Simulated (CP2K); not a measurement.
# ZrHCl3O (SMILES [OH][Zr]([Cl])([Cl])[Cl]): a first try and a second

Aim: energy and gradient of ZrHCl3O at PM6.

The calculation is run with CP2K 2026.2.

6 further runs of the same task are left out: 6 set aside as unsound or not needed.

## Step 1: Starting point

The species is ZrHCl3O (6 atoms), meant as a singlet with charge 0. As SMILES, `[OH][Zr]([Cl])([Cl])[Cl]`. Geometry: a GFN2-xTB relaxation, a rough one for these elements and not checked as a minimum.

Bond lengths: O1–Zr2 1.821 Å, Zr2–Cl3 2.263 Å, Zr2–Cl4 2.263 Å, Zr2–Cl5 2.262 Å, O1–H6 0.960 Å. Angles: O1–Zr2–Cl3 116.5°, O1–Zr2–Cl4 116.1°, O1–Zr2–Cl5 116.6°, Cl3–Zr2–Cl4 101.7°, Cl3–Zr2–Cl5 101.7°, Cl4–Zr2–Cl5 101.7°, Zr2–O1–H6 179.3°.

## Step 2: The input as first written

molecule.xyz reads:

```xyz
6

O     -0.547630     0.387680     1.405320
Zr     0.096800    -0.061440    -0.237290
Cl     1.945020    -1.367590    -0.274530
Cl    -1.311470    -1.220650    -1.577200
Cl     0.713270     1.646480    -1.586150
H     -0.895990     0.615510     2.269840
```

calc.inp reads:

```
&GLOBAL
  PROJECT calc
  RUN_TYPE ENERGY_FORCE
  PRINT_LEVEL MEDIUM
&END GLOBAL

&FORCE_EVAL
  METHOD QUICKSTEP
  &DFT
    &QUICKSTEP
      METHOD PM6
      EPS_DEFAULT 1.0E-10
      &SE
        &COULOMB
          CUTOFF [angstrom] 50
          RC_RANGE [angstrom] 0
        &END COULOMB
        &EXCHANGE
          CUTOFF [angstrom] 50
          RC_RANGE [angstrom] 0
        &END EXCHANGE
      &END SE
    &END QS
    &POISSON
      PERIODIC NONE
      POISSON_SOLVER ANALYTIC
    &END POISSON
    &SCF
      SCF_GUESS ATOMIC
      EPS_SCF 1.0E-06
      MAX_SCF 50
      &OT
        MINIMIZER DIIS
        PRECONDITIONER FULL_ALL
      &END OT
      &OUTER_SCF
        EPS_SCF 1.0E-06
        MAX_SCF 5
      &END OUTER_SCF
    &END SCF
    &PRINT
      &MOMENTS
        PERIODIC F
        REFERENCE COM
        MAX_MOMENT 1
      &END MOMENTS
      &MO_CUBES
        NLUMO 1
        NHOMO -1
        WRITE_CUBE F
      &END MO_CUBES
      &HIRSHFELD OFF
      &END HIRSHFELD
    &END PRINT
  &END DFT
  &SUBSYS
    &CELL
      ABC 13.3 13 13.9
      PERIODIC NONE
    &END CELL
    &TOPOLOGY
      COORD_FILE_NAME molecule.xyz
      COORD_FILE_FORMAT XYZ
      &CENTER_COORDINATES
      &END CENTER_COORDINATES
    &END TOPOLOGY
  &END SUBSYS
  &PRINT
    &FORCES ON
    &END FORCES
  &END PRINT
&END FORCE_EVAL
```

The run is started by

```console
$ OMP_NUM_THREADS=1 cp2k.psmp -i calc.inp > calc.out 2>&1
```

Log:

```text
Possible matches for unknown subsection

 QUICKSTEP

   keyword UKS in section %__ROOT__%FORCE_EVAL%DFT score:  104
   keyword MULTIP in section %__ROOT__%FORCE_EVAL%DFT score:  104
   keyword ROKS in section %__ROOT__%FORCE_EVAL%DFT score:  103
   enum MULLIKEN in section %__ROOT__%FORCE_EVAL%DFT for keyword PLUS_U_METHOD score:  103
   keyword SUBCELLS in section %__ROOT__%FORCE_EVAL%DFT score:  103

 *******************************************************************************
 *   ___                                                                       *
 *  /   \                                                                      *
 * [ABORT]                                                                     *
 *  \___/               unknown subsection QUICKSTEP of section DFT            *
 *    |                                                                        *
 *  O/|                                                                        *
 * /| |                                                                        *
 * / \                                               input/input_parsing.F:192 *
 *******************************************************************************

 ===== Routine Calling Stack =====

            4 section_vals_parse
            3 section_vals_parse
            2 section_vals_parse
            1 read_input

Program received signal SIGABRT: Process abort signal.

Backtrace for this error:
#0  0x44054eb0f957 in ???
#1  0x44056f3c4cac in __pthread_kill_implementation
#2  0x44056f36bfb7 in raise
#3  0x44056f355d37 in abort
#4  0x44054f1e2d83 in ???
#5  0x44054f1e4297 in ???
#6  0x44054f353e77 in ???
#7  0x44054f3538f7 in ???
#8  0x44054f3538f7 in ???
#9  0x44054ec29807 in ???
#10  0x44054f494e8b in ???
#11  0x44054f499d0b in ???
#12  0x44054ebb0db3 in ???
#13  0x44054ebaef13 in ???
#14  0x44056f356573 in __libc_start_call_main
#15  0x44056f356657 in __libc_start_main_impl
#16  0x44054ebaf06f in ???
#17  0xffffffffffffffff in ???
```

It took 0.34 s on 1 thread of Arm Neoverse V1, shared host.

## Step 3: Reading the log

The program refused the input.

The telling line is `\___/               unknown subsection QUICKSTEP of section DFT`. What is wrong: unknown section.

## Step 4: Second attempt

molecule.xyz is that of step 2.

job.inp reads:

```
&GLOBAL
    PROJECT_NAME job
    RUN_TYPE ENERGY_FORCE
    PRINT_LEVEL MEDIUM
&END GLOBAL
&FORCE_EVAL
    METHOD QUICKSTEP
    &DFT
        &QS
            METHOD PM6
            EPS_DEFAULT 1.0E-10
            &SE
                &COULOMB
                    CUTOFF [angstrom] 50
                    RC_RANGE [angstrom] 0
                &END COULOMB
                &EXCHANGE
                    CUTOFF [angstrom] 50
                    RC_RANGE [angstrom] 0
                &END EXCHANGE
            &END SE
        &END QS
        &POISSON
            PERIODIC NONE
            POISSON_SOLVER ANALYTIC
        &END POISSON
        &SCF
            SCF_GUESS ATOMIC
            EPS_SCF 1.0E-06
            MAX_SCF 50
            &OT
                MINIMIZER DIIS
                PRECONDITIONER FULL_ALL
            &END OT
            &OUTER_SCF
                EPS_SCF 1.0E-06
                MAX_SCF 5
            &END OUTER_SCF
        &END SCF
        &PRINT
            &MOMENTS
                PERIODIC F
                REFERENCE COM
                MAX_MOMENT 1
            &END MOMENTS
            &MO_CUBES
                NLUMO 1
                NHOMO -1
                WRITE_CUBE F
            &END MO_CUBES
            &HIRSHFELD OFF
            &END HIRSHFELD
        &END PRINT
    &END DFT
    &SUBSYS
        &CELL
            ABC 13.3 13 13.9
            PERIODIC NONE
        &END CELL
        &TOPOLOGY
            COORD_FILE_NAME molecule.xyz
            COORD_FILE_FORMAT XYZ
            &CENTER_COORDINATES
            &END CENTER_COORDINATES
        &END TOPOLOGY
    &END SUBSYS
    &PRINT
        &FORCES ON
        &END FORCES
    &END PRINT
&END FORCE_EVAL
```

The run is started by

```console
$ OMP_NUM_THREADS=1 cp2k.psmp -i job.inp > job.out 2>&1
```

Log:

```text
CP2K| version string:                                       CP2K version 2026.2
[...]
 GLOBAL| Method name                                                        CP2K
[...]
 GLOBAL| Run type                                                   ENERGY_FORCE
[...]
                             - Atoms:                                          6
[...]
                             - Spherical basis functions:                     41
[...]
 Number of electrons:                                                         32
[...]
     1 OT DIIS     0.15E+00    0.0     0.26464009       -37.2375895864 -3.72E+01
[...]
     4 OT DIIS     0.15E+00    0.0     0.00000035       -41.7064111136 -3.62E-10
  *** SCF run converged in     4 steps ***
  Core-core repulsion energy [eV]:                           1763.15796369574014
  Core Hamiltonian energy [eV]:                             -1836.81708750818598
  Two-electron integral energy [eV]:                        -2122.46007655952644
  Electronic energy [eV]:                                   -2898.04712578794943
  Total energy [eV]:                                        -1134.88916209220929
  Atomic reference energy [eV]:                              1124.58970337425876
  Heat of formation [kcal/mol]:                              -237.51117922592883
[...]
 SE_DIPOLE| Moment [Debye]          1.41010780      -1.00332321      -3.61386341
 SE_DIPOLE| Derivative [a.u.]       0.00000000       0.00000000       0.00000000
 *** WARNING in qs_scf_post_se.F:140 :: Printing of MO cube files not ***
 *** implemented for Semi-Empirical method.                           ***
 ENERGY| Total FORCE_EVAL ( QS ) energy [hartree]            -41.706411113644336
 FORCES| Atomic forces [hartree/bohr]
 FORCES|   Atom     x               y               z               |f|
 FORCES|      1 -2.46509076E-02  1.62042576E-02  6.13497905E-02   6.80737982E-02
 FORCES|      2  1.12079562E-02 -7.81914339E-03 -2.80486917E-02   3.12007434E-02
 FORCES|      3  2.28115118E-02 -1.60712490E-02  5.46744283E-03   2.84348913E-02
 FORCES|      4 -2.14807618E-02 -1.41608853E-02 -1.23687430E-02   2.85471470E-02
 FORCES|      5  6.17555093E-03  2.51628150E-02 -1.25539429E-02   2.87907306E-02
 FORCES|      6  5.93665052E-03 -3.31579487E-03 -1.38458557E-02   1.54254995E-02
 FORCES| Sum     2.98372438E-16  3.67761377E-16  5.55111512E-17
 FORCES| Total atomic force                                       4.76818655E-16
[...]
```

Run time: 0.76 s. Hardware: 1 thread of Arm Neoverse V1, shared host.

## Step 5: Summary of results

At PM6:

| quantity | value |
| --- | --- |
| total energy | -41.70641 Eh |
| dipole moment | 4.01 D |
| heat of formation at this unrelaxed shape | -237.5 kcal/mol |
| largest force on an atom | 3.500 eV/Å |

The largest force is 3.50 eV/Å: the shape isn't a stationary point for this species at this level.
